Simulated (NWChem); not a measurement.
Molecule: C$_{5}$H$_{8}$; SMILES C(/C=C/C)=C

```xyz
13

C     -0.2547     2.5311     0.0000
C      0.3945     1.3578     0.0000
C     -0.2499     0.0557     0.0000
C      0.4111    -1.1143     0.0000
C     -0.2197    -2.4639     0.0000
H     -1.3485     2.5759     0.0000
H      0.2825     3.4823     0.0000
H      1.4917     1.3556     0.0000
H     -1.3477     0.0486     0.0000
H      1.5090    -1.0864     0.0000
H      0.0901    -3.0495     0.8825
H     -1.3179    -2.4019     0.0000
H      0.0901    -3.0495    -0.8825
```
Atoms are numbered in this order, from 1.

Program: NWChem. Pople sets run with spherical d functions. The geometry was optimised at PBE0/def2-SVP. No frequency run checked for a minimum. B3LYP is NWChem's, with the RPA form of VWN correlation. GIAO values for the isolated, static molecule; σ is the absolute isotropic shielding, δ = σ(reference) − σ with the isolated reference molecule computed at the same levels (13C: tetramethylsilane, 1H: tetramethylsilane).

Q: What does the run give for B3LYP/6-31G*? Quantities: δ C1 (ppm); δ C2 (ppm); δ C4 (ppm); δ C5 (ppm); δ H7 (ppm); δ H9 (ppm); δ H11 (rotor mean) (ppm).

A: 
```
Property                  Value
------------------------  -----
δ C1 (ppm)                109.6
δ C2 (ppm)                129.5
δ C4 (ppm)                124.5
δ C5 (ppm)                 19.5
δ H7 (ppm)                 4.85
δ H9 (ppm)                 5.89
δ H11 (rotor mean) (ppm)   1.72
```
